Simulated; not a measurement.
# ScAsO3: the cost of one run

Computed with an electronic-structure code (DFT PBE, scalar-relativistic, plane waves, PAW, unless a step's input says otherwise).

### 1 Starting point

Symmetry: R-3c, No. 167, trigonal system. The conventional cell has a = 5.103 Å, b = 5.103 Å, c = 17.699 Å, α = 90.00°, β = 90.00°, γ = 120.00°. Around Sc (site symmetry -3) lie 6 O at 2.41 Å. Around As (site symmetry 32) lie 3 O at 1.34 Å. O (site symmetry 2) is surrounded by 1 As at 1.34 Å.

As a file:

```
Sc As O
1.0
     2.55153    1.47312    5.89953
    -2.55153    1.47312    5.89953
     0.00000   -2.94625    5.89953
Sc As O
2 2 6
Direct
  0.00000 0.00000 0.00000
  0.50000 0.50000 0.50000
  0.25000 0.25000 0.25000
  0.75000 0.75000 0.75000
  0.51200 0.98800 0.25000
  0.25000 0.51200 0.98800
  0.98800 0.25000 0.51200
  0.48800 0.01200 0.75000
  0.75000 0.48800 0.01200
  0.01200 0.75000 0.48800
```

This is candidate A: calcite type (R-3c, No. 167).

(A quick probe on a coarse mesh, which set the mesh and smearing, is not shown.)

### 3 A loose first relaxation (candidate A)

input.yaml

```yaml
crystal:
  lattice:
    - [2.5515265721, 1.4731245533, 5.8995256338]
    - [-2.5515265721, 1.4731245533, 5.8995256338]
    - [0.0, -2.9462491064, 5.8995256338]
  atoms:
    - { symbol: Sc, position: [0.0, 0.0, 0.0] }
    - { symbol: Sc, position: [0.5, 0.5, 0.5] }
    - { symbol: As, position: [0.25, 0.25, 0.25] }
    - { symbol: As, position: [0.75, 0.75, 0.75] }
    - { symbol: O, position: [0.512, 0.988, 0.25] }
    - { symbol: O, position: [0.25, 0.512, 0.988] }
    - { symbol: O, position: [0.988, 0.25, 0.512] }
    - { symbol: O, position: [0.488, 0.012, 0.75] }
    - { symbol: O, position: [0.75, 0.488, 0.012] }
    - { symbol: O, position: [0.012, 0.75, 0.488] }
basis:
  ecutwfc: 420
kpoints:
  mp_grid: { grid: [6, 6, 6] }
hamiltonian:
  xc: pbe
scf:
  occupations: { method: gaussian, width: 0.1 }
  lower_state_search: "off"
output:
  forces: true
  stress: true
  eigenvalues: true
relax:
  adjacent_minimum: "off"
  f_tol: 0.04
  max_steps: 70
  cell: { stress_tol: 0.4 }
```

The run is started by

```bash
$ dft run input.yaml --threads 1 --pin off --max-ram 2560MiB --backend cpu --events-out ev --progress --plain --runs-dir out
```

Q: Estimate wall time and peak memory on 1 thread of Arm Neoverse V1, shared host.

About 3.4 min, with a peak of 0.54 GiB.
